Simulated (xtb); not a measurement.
# CH4FSeSn (SMILES [CH3][Sn]([F])[SeH]) at GFN2-xTB

Aim: the energy change on altering one bond length of CH4FSeSn at GFN2-xTB, from 2 runs. 

The results are computed with xtb 6.7.1.

5 further runs of the same task are left out: 3 that didn't finish, 2 set aside as unsound or not needed.

### Step 1. Starting point

CH4FSeSn: 8 atoms, total charge 0, spin state doublet. As SMILES, `[CH3][Sn]([F])[SeH]`. Geometry: optimised at GFN2-xTB. This is one conformer, not always the lowest.

Bond lengths: C1–Sn2 2.349 Å, Sn2–F3 2.056 Å, Sn2–Se4 2.649 Å, C1–H5 1.084 Å, C1–H6 1.084 Å, C1–H7 1.084 Å, Se4–H8 1.434 Å. Angles: C1–Sn2–F3 97.0°, C1–Sn2–Se4 106.3°, F3–Sn2–Se4 95.5°, Sn2–C1–H5 108.7°, Sn2–C1–H6 108.4°, Sn2–C1–H7 104.2°, Sn2–Se4–H8 93.0°, H5–C1–H6 111.9°, H5–C1–H7 111.8°, H6–C1–H7 111.4°.

### Step 2. Energy and gradient at GFN2-xTB

The input, start.xyz:

```xyz
8
start
C     -0.21935700     1.41578200    -0.47802300
Sn    -0.42025400    -0.26670300     1.14862300
F      1.59112400    -0.56655400     1.44847700
Se    -0.82275300    -2.53071700    -0.16631700
H     -1.18531600     1.56211100    -0.94688500
H      0.13761300     2.31816100     0.00433800
H      0.51213300     1.02438600    -1.17627800
H      0.49890900    -3.01356600     0.11026600
```

Command:

```bash
$ xtb start.xyz --json --grad -c 0 -u 1 --gfn 2 | tee xtb.out
```

Standard output:

```text
* xtb version 6.7.1
[...]
          :  # basis functions                  32          :
[...]
          :  # electrons                        25          :
[...]
          :  Hamiltonian                  GFN2-xTB          :
[...]
          :  net charge                          0          :
          :  unpaired electrons                  1          :
[...]
   *** convergence criteria satisfied after 18 iterations ***
[...]
         ::                     SUMMARY                     ::
         :::::::::::::::::::::::::::::::::::::::::::::::::::::
         :: total energy             -14.239287116361 Eh    ::
         :: gradient norm              0.000824059985 Eh/a0 ::
         :: HOMO-LUMO gap              4.748714648352 eV    ::
         ::.................................................::
         :: SCC energy               -14.301741218576 Eh    ::
         :: -> isotropic ES            0.017632532705 Eh    ::
         :: -> anisotropic ES          0.001703172537 Eh    ::
         :: -> anisotropic XC          0.003521111578 Eh    ::
         :: -> dispersion             -0.004806525941 Eh    ::
         :: repulsion energy           0.062454102215 Eh    ::
         :: add. restraining           0.000000000000 Eh    ::
         :: total charge               0.000000000000 e     ::
         :::::::::::::::::::::::::::::::::::::::::::::::::::::
[...]
        13        1.0008           -0.3803080             -10.3487 (HOMO)
        14                         -0.2057959              -5.6000 (LUMO)
[...]
     #   Z          covCN         q      C6AA      α(0)
     1   6          3.587    -0.167    24.527     7.181
     2  50          2.363     0.430   396.960    40.685
     3   9          0.697    -0.386    13.365     4.317
     4  34          1.780    -0.265   244.702    27.259
     5   1          0.925     0.060     2.201     2.320
     6   1          0.925     0.068     2.110     2.271
     7   1          0.925     0.080     1.982     2.202
     8   1          0.926     0.181     1.198     1.711
[...]
molecular dipole:
                 x           y           z       tot (Debye)
 q only:       -0.890       0.613      -0.135
   full:       -1.262       1.272       0.438       4.688
molecular quadrupole (traceless):
[...]
          | TOTAL ENERGY              -14.239287116361 Eh   |
          | GRADIENT NORM               0.000824059985 Eh/α |
          | HOMO-LUMO GAP               4.748714648352 eV   |
           -------------------------------------------------
[...]
```

Standard error:

```text
normal termination of xtb
```

It took 0.022 s on 1 thread of Arm Neoverse V1, shared host.

### Step 3. The distorted shape: a single-point energy at GFN2-xTB

The input, .CHRG:

```
0
```

The input, .UHF:

```
1
```

The input, struc.tmol:

```
$coord
     -0.276266621064      2.601463123574     -1.035309134090  c
     -0.655906930322     -0.577972735217      2.038606307628  sn
      3.145046622775     -1.144609003412      2.605248245002  f
     -1.416519805758     -4.856339137535     -0.446270162687  se
     -2.101664578681      2.877984857665     -1.921329904334  h
      0.398308913644      4.306712294188     -0.123778950889  h
      0.967791109383      1.935808985901     -2.222843266423  h
      1.081059403567     -5.768791507085      0.076395958040  h
$end
```

Command:

```bash
$ xtb struc.tmol -v > run.log 2> xtb.err
```

Standard output:

```text
* xtb version 6.7.1
[...]
          :  # basis functions                  32          :
[...]
          :  # electrons                        25          :
[...]
          :  Hamiltonian                  GFN2-xTB          :
[...]
          :  net charge                          0          :
          :  unpaired electrons                  1          :
[...]
   *** convergence criteria satisfied after 18 iterations ***
[...]
         ::                     SUMMARY                     ::
         :::::::::::::::::::::::::::::::::::::::::::::::::::::
         :: total energy             -14.230585391462 Eh    ::
         :: gradient norm              0.131853243481 Eh/a0 ::
         :: HOMO-LUMO gap              4.732016855297 eV    ::
         ::.................................................::
         :: HOMO orbital eigv.       -10.359561613111 eV    ::
         :: LUMO orbital eigv.        -5.627544757813 eV    ::
         ::.................................................::
         :: SCC energy               -14.315318010682 Eh    ::
         :: -> isotropic ES            0.017781317293 Eh    ::
         :: -> anisotropic ES          0.001563573565 Eh    ::
         :: -> anisotropic XC          0.002900791398 Eh    ::
         :: -> dispersion             -0.004808721702 Eh    ::
         :: repulsion energy           0.084732619220 Eh    ::
         :: add. restraining           0.000000000000 Eh    ::
         :: total charge               0.000000000000 e     ::
[...]
        13        1.0007           -0.3807069             -10.3596 (HOMO)
        14                         -0.2068085              -5.6275 (LUMO)
[...]
     #   Z          covCN         q      C6AA      α(0)
     1   6          3.592    -0.174    24.632     7.190
     2  50          2.363     0.430   396.894    40.678
     3   9          0.697    -0.385    13.342     4.313
     4  34          1.780    -0.261   244.554    27.251
     5   1          0.925     0.056     2.241     2.341
     6   1          0.925     0.065     2.144     2.290
     7   1          0.930     0.086     1.920     2.167
     8   1          0.926     0.182     1.193     1.708
[...]
molecular dipole:
                 x           y           z       tot (Debye)
 q only:       -0.887       0.562      -0.121
   full:       -1.247       1.251       0.429       4.620
molecular quadrupole (traceless):
[...]
          | TOTAL ENERGY              -14.230585391462 Eh   |
          | GRADIENT NORM               0.131853243481 Eh/α |
          | HOMO-LUMO GAP               4.732016855297 eV   |
           -------------------------------------------------
[...]
```

Standard error:

```text
normal termination of xtb
```

It took 0.022 s on 1 thread of Arm Neoverse V1, shared host.

### Step 4. What came out

Level: GFN2-xTB.

| quantity | value |
| --- | --- |
| first shape: total energy | -14.23929 Eh |
| first shape: dipole moment | 4.69 D |
| first shape: HOMO energy (partly filled) | -10.35 eV |
| first shape: LUMO energy | -5.60 eV |
| first shape: dispersion energy | -12.62 kJ/mol |
| first shape: largest force on an atom | 0.021 eV/Å |
| first shape: mean polarisability (D4 model) | 87.9 bohr³ |
| distorted shape: total energy | -14.23059 Eh |
| distorted shape: dipole moment | 4.62 D |
| distorted shape: HOMO energy (partly filled) | -10.36 eV |
| distorted shape: LUMO energy | -5.63 eV |
| distorted shape: dispersion energy | -12.63 kJ/mol |
| distorted shape: mean polarisability (D4 model) | 87.9 bohr³ |
| energy change with the C1–H7 bond shortened from 1.084 to 0.976 Å | 0.237 eV |

What this shows: With the C1–H7 bond shortened from 1.084 to 0.976 Å the energy rises by 0.24 eV (22.8 kJ/mol). Mulliken charges (distorted shape) run from -0.38 on F3 to +0.43 on Sn2.
